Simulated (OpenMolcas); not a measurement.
# SSB-D (no dispersion term)/ANO-RCC-VDZP (DKH2, Cholesky decomposition, population LoProp) run of CuCl (cuprous chloride), part 2 of 2

OpenMolcas 26.06. Earlier steps stand in the parts before.

## Step 3: Energy and one-electron properties at SSB-D (no dispersion term)/ANO-RCC-VDZP (DKH2, Cholesky decomposition, PCM ethanol, population LoProp)

Input file test.inp:

```
>>> EXPORT MOLCAS_PRINT=2

&GATEWAY
  Coord
  2
  angstrom
  Cl       0.898300      -0.345200       0.446400
  Cu      -0.868800       0.285000      -0.442400
  Basis=ANO-RCC-VDZP
  Group=NoSym
  RF-Input
  PCM-Model
  Solvent=ethanol
  End of RF-Input

&SEWARD
  Medium

&SCF
  KSDFT=SSBD
  PrOrbitals=1

&LOPROP
  NoField
```

Started as:

```console
export MOLCAS_MEM=1860
pymolcas test.inp > test.log
```

What it wrote:

```text
--- Start Module: gateway ---

                                              &GATEWAY

                       available to each process: 1.9 GB of memory, 1 thread

++    Symmetry information:
      ---------------------

                    Character Table for C1

                             E
                    a        1  x, y, xy, Rz, z, xz, Ry, yz, Rx, I
--

++    Basis set information:
      ----------------------

      Basis set label: CL.ANO-RCC...4S3P1D.

      Electronic valence basis set:
      ------------------
      Associated Effective Charge  17.000000 au
      Associated Actual Charge     17.000000 au
      Nuclear Model: Point charge

      Shell  nPrim  nBasis  Cartesian Spherical Contaminant
         s      17       4        X
         p      12       3        X
         d       5       1                 X

      Basis set label: CU.ANO-RCC...5S4P2D1F.

      Electronic valence basis set:
      ------------------
      Associated Effective Charge  29.000000 au
      Associated Actual Charge     29.000000 au
      Nuclear Model: Point charge

      Shell  nPrim  nBasis  Cartesian Spherical Contaminant
         s      21       5        X
         p      15       4        X
         d      10       2                 X
         f       6       1                 X
--

++    Molecular structure info:
      -------------------------

                    ************************************************
                    **** Cartesian Coordinates / bohr, angstrom ****
                    ************************************************

     Center  Label                x              y              z                     x              y              z
        1      CL1              1.697541      -0.652333       0.843574              0.898300      -0.345200       0.446400
        2      CU2             -1.641794       0.538572      -0.836015             -0.868800       0.285000      -0.442400
--

            Nuclear Potential Energy            125.66707726 au

--- Stop Module: gateway /rc=_RC_ALL_IS_WELL_ ---

--- Start Module: seward ---

                                              &SEWARD

                       available to each process: 1.9 GB of memory, 1 thread

               SEWARD will generate:
                  Multipole Moment integrals up to order  2
                  Kinetic Energy integrals
                  Nuclear Attraction integrals (point charge)
                  One-Electron Hamiltonian integrals
                  Velocity integrals
                  Relativistic Douglas-Kroll-Hess integrals:
                    - Parametrization         : EXP
                    - DKH order of Hamiltonian: 2
                    - DKH order of Properties : 0
                         - multipole moment operators
                         - electric potential operators
                         - contact operators
                  Reaction Field integrals (PCM)
                  Orbital angular momentum around ( -0.4490   0.1132  -0.2361 )
                  Velocity quadrupole around ( -0.4490   0.1132  -0.2361 )
                  Atomic mean-field integrals
                  Cholesky decomposed two-electron repulsion integrals
                   - CD Threshold:   1.00E-06

                   Integrals are discarded if absolute value <: 1.00E-40
                   Integral cutoff threshold is set to       <: 1.00E-40

            Nuclear Potential Energy            125.66707726 au

      Basis set specifications :
      Symmetry species         a
      Basis functions           52

--- Stop Module: seward /rc=_RC_ALL_IS_WELL_ ---
--- Module seward spent 7 seconds ---

--- Start Module: scf ---

                                                &SCF

                       available to each process: 1.9 GB of memory, 1 thread

 ###############################################################################
 ###    WARNING:  Find_Functional: Dispersion corrections are                ###
 ###    not implemented!                                                     ###
 ###############################################################################
          Functional=GGA_X_SSB_D
++    Input section:
      --------------

      Header of the integral files:

      Cartesian coordinates in angstrom:
      -----------------------------------------------------
      No.  Label        X            Y            Z
      -----------------------------------------------------
       1   CL1        0.89830000  -0.34520000   0.44640000
       2   CU2       -0.86880000   0.28500000  -0.44240000
      -----------------------------------------------------
      Nuclear repulsion energy =  125.66707726
--

++    Orbital specifications:
      -----------------------

      Symmetry species               1
                                     a
      Frozen orbitals                0
      Occupied orbitals             23
      Secondary orbitals            29
      Deleted orbitals               0
      Total number of orbitals      52
      Number of basis functions     52
--

      Molecular charge                           0.000

      Polarizable Continuum Model (PCM) activated
      Solvent: ethanol
      Version: Dielectric
      Average area for surface element on the cavity boundary: 0.4000 angstrom^2
      Minimum radius for added spheres: 0.2000 angstrom
      Calculation type: equilibrium

[... 50 lines left out ...]
++ Convergence information
                                   SSBD       iterations: Energy and convergence statistics
[... 19 lines left out ...]
       Convergence after  12 Iterations
[... 3 lines left out ...]
 *                                             SCF/KS-DFT Program, Final results                                             *
 *                                                       Final Results                                                       *
[... 139 lines left out ...]
      NBO located      1.000 non-bonded electrons on atom CL1
      NBO located      1.000 non-bonded electrons on atom CL1
      NBO located      1.000 non-bonded electrons on atom CL1
      NBO located      1.000 non-bonded electrons on atom CL1
      NBO located      1.018 non-bonded electrons on atom CU2
      NBO located      1.007 non-bonded electrons on atom CU2
      NBO located      0.995 non-bonded electrons on atom CU2
      NBO located      0.998 non-bonded electrons on atom CU2
      NBO located      1.001 non-bonded electrons on atom CU2
      NBO located      0.999 non-bonded electrons on atom CU2
      NBO located      0.999 non-bonded electrons on atom CU2
      NBO located      1.000 non-bonded electrons on atom CU2
      NBO located      1.000 non-bonded electrons on atom CU2
      NBO located      1.000 non-bonded electrons on atom CU2
      NBO located      1.000 non-bonded electrons on atom CU2
      NBO located      1.000 non-bonded electrons on atom CU2
      The remaining    5.219 electrons are to be considered as diffuse
--

++    Molecular properties:
      ---------------------

      Charge (e):
                      =   -0.0000
      Dipole Moment (debye):
      Origin of the operator (angstrom)=   -0.2376    0.0599   -0.1249
                   X= -5.7087E+00               Y=  2.0363E+00               Z= -2.8706E+00           Total=  6.7065E+00
      Quadrupole Moment (debye*angstrom):
      Origin of the operator (angstrom)=   -0.2376    0.0599   -0.1249
                  XX= -2.4838E+01              XY= -3.8219E-01              XZ=  5.3852E-01              YY= -2.5773E+01
                  YZ= -1.9214E-01              ZZ= -2.5638E+01
      In traceless form (debye*angstrom)
                  XX=  8.6733E-01              XY= -5.7329E-01              XZ=  8.0778E-01              YY= -5.3482E-01
                  YZ= -2.8821E-01              ZZ= -3.3251E-01
--

--- Stop Module: scf /rc=_RC_ALL_IS_WELL_ ---
--- Module scf spent 4 seconds ---

--- Start Module: loprop ---

                                              &LOPROP

                       available to each process: 1.9 GB of memory, 1 thread

  No dynamic properties will be computed.

  Expansion centers of the domains are for the
   atomic domains: the atom center
   bond domains  : the center of the bond

 Multipole moments will be processed up to order  2

 **********************************************************************************
 *                            The Localized properties                            *
 **********************************************************************************

 ====================
 ATOMIC DOMAIN: CL1
 ====================
 Domain center:  :  1.69754098 -0.65233346  0.84357374 / bohr
 Expansion center:  1.69754098 -0.65233346  0.84357374 / bohr
 Total charge    : -0.67684066

 Electronic multipole moments:
Electronic Charge
-17.67684066

Electronic Dipole
 -0.04803714  0.01715417 -0.02409920
... with nuclear contribution
 -0.04803714  0.01715417 -0.02409920

Electronic Quadrupole
-11.10476732  0.01918719 -0.02704190-11.05781245  0.00965024-11.06460690
... with nuclear contribution
-11.10476732  0.01918719 -0.02704190-11.05781245  0.00965024-11.06460690

Dipole magnitude:  0.05641458

 =========================
 BOND DOMAIN: CU2   ,CL1
 =========================
 Domain center:  :  0.02787346 -0.05688076  0.00377945 / bohr
 Expansion center:  0.02787346 -0.05688076  0.00377945 / bohr
 Total charge    : -0.00000000

 Electronic multipole moments:
Electronic Charge
 -0.00000000

Electronic Dipole
  0.05758951 -0.02052150  0.02907206

Electronic Quadrupole
  2.42380464 -0.82710821  1.16661068  0.39950210 -0.41604119  0.69135072

Dipole magnitude:  0.06769688

 ====================
 ATOMIC DOMAIN: CU2
 ====================
 Domain center:  : -1.64179406  0.53857195 -0.83601484 / bohr
 Expansion center: -1.64179406  0.53857195 -0.83601484 / bohr
 Total charge    :  0.67684066

 Electronic multipole moments:
Electronic Charge
-28.32315934

Electronic Dipole
  0.00465209 -0.00152784  0.00246834
... with nuclear contribution
  0.00465209 -0.00152784  0.00246834

Electronic Quadrupole
 -7.46769339 -0.30281659  0.42669217 -8.20862542 -0.15220043 -8.10176259
... with nuclear contribution
 -7.46769339 -0.30281659  0.42669217 -8.20862542 -0.15220043 -8.10176259

Dipole magnitude:  0.00548351

 **********************************************************************************
 *                        The Molecular Multipole Moments                         *
 **********************************************************************************
 Expansion center: -0.40769198  0.09845473 -0.21529732 / bohr

l=0

xyz    Nuclear        Electronic     Molecular

000     46.00000000    -46.00000000     -0.00000000

l=1

xyz    Nuclear        Electronic     Molecular

100      0.00000000     -2.24599328     -2.24599328
010      0.00000000      0.80115804      0.80115804
001      0.00000000     -1.12937264     -1.12937264

l=2

xyz    Nuclear        Electronic     Molecular

200    119.51132903   -137.79248620    -18.28115716
110    -42.62126623     42.27093453     -0.35033170
101     60.11072902    -59.61703581      0.49369321
020     15.20000112    -34.33808195    -19.13808083
011    -21.43725959     21.26112375     -0.17613584
002     30.23395164    -49.24843160    -19.01447995

 **********************************************************************************
 *       Errors introduced by zeroing multipole moments greater than l =  1       *
 **********************************************************************************

l=2

  m     Original       New            Error            Percent

 -2     -0.35033170      0.76040590     -1.11073760    317.05
 -1     -0.17613584      0.38245553     -0.55859137    317.14
  0     -0.17601156      0.38241482     -0.55842638    317.27
  1      0.49369321     -1.07256774      1.56626094    317.25
  2      0.42846183     -0.93067802      1.35913985    317.21

Root mean square =       1.10977807

 **********************************************************************************
 *       Errors introduced by zeroing multipole moments greater than l =  0       *
 **********************************************************************************

l=1

  m     Original       New            Error            Percent

 -1      0.80115804      0.80605320     -0.00489517      0.61
  0     -1.12937264     -1.13681384      0.00744120      0.66
  1     -2.24599328     -2.26019773      0.01420445      0.63

Root mean square =       0.00967988

l=2

  m     Original       New            Error            Percent

 -2     -0.35033170      0.70217783     -1.05250953    300.43
 -1     -0.17613584      0.35317507     -0.52931091    300.51
  0     -0.17601156      0.35309222     -0.52910378    300.61
  1      0.49369321     -0.99031364      1.48400685    300.59
  2      0.42846183     -0.85925535      1.28771718    300.54

Root mean square =       1.05151215
--- Stop Module: loprop /rc=_RC_ALL_IS_WELL_ ---

.##################.
.# Happy landing! #.
.##################.

    Timing: Wall=12.07 User=10.83 System=1.23
```

Wall time 12 s (1 thread of Arm Neoverse V1, shared host).

Atomic charges (e):

| atom | Mulliken | program's own |
| --- | --- | --- |
| Cl1 | -0.589 | -0.677 |
| Cu2 | +0.589 | +0.677 |

## Step 4: What came out

This closing draws on all 2 parts.

Level: SSB-D (no dispersion term)/ANO-RCC-VDZP (DKH2, Cholesky decomposition, population LoProp).

| quantity | value |
| --- | --- |
| gas phase: total energy | -2121.44350 Eh |
| gas phase: dipole moment | 4.79 D |
| gas phase: HOMO energy | -5.65 eV |
| gas phase: LUMO energy | -3.90 eV |
| gas phase: HOMO–LUMO gap | 1.75 eV |
| PCM, ethanol: total energy | -2121.47089 Eh |
| PCM, ethanol: dipole moment | 6.71 D |
| PCM, ethanol: HOMO energy | -4.58 eV |
| PCM, ethanol: LUMO energy | -2.28 eV |
| PCM, ethanol: HOMO–LUMO gap | 2.30 eV |
| energy change from gas to solvent at fixed shape | -0.745 eV |

In words: The solvent model (PCM, ethanol) lowers the energy by 0.75 eV (−71.9 kJ/mol) at the same shape. It holds the electrostatic part alone, without cavity or dispersion terms.
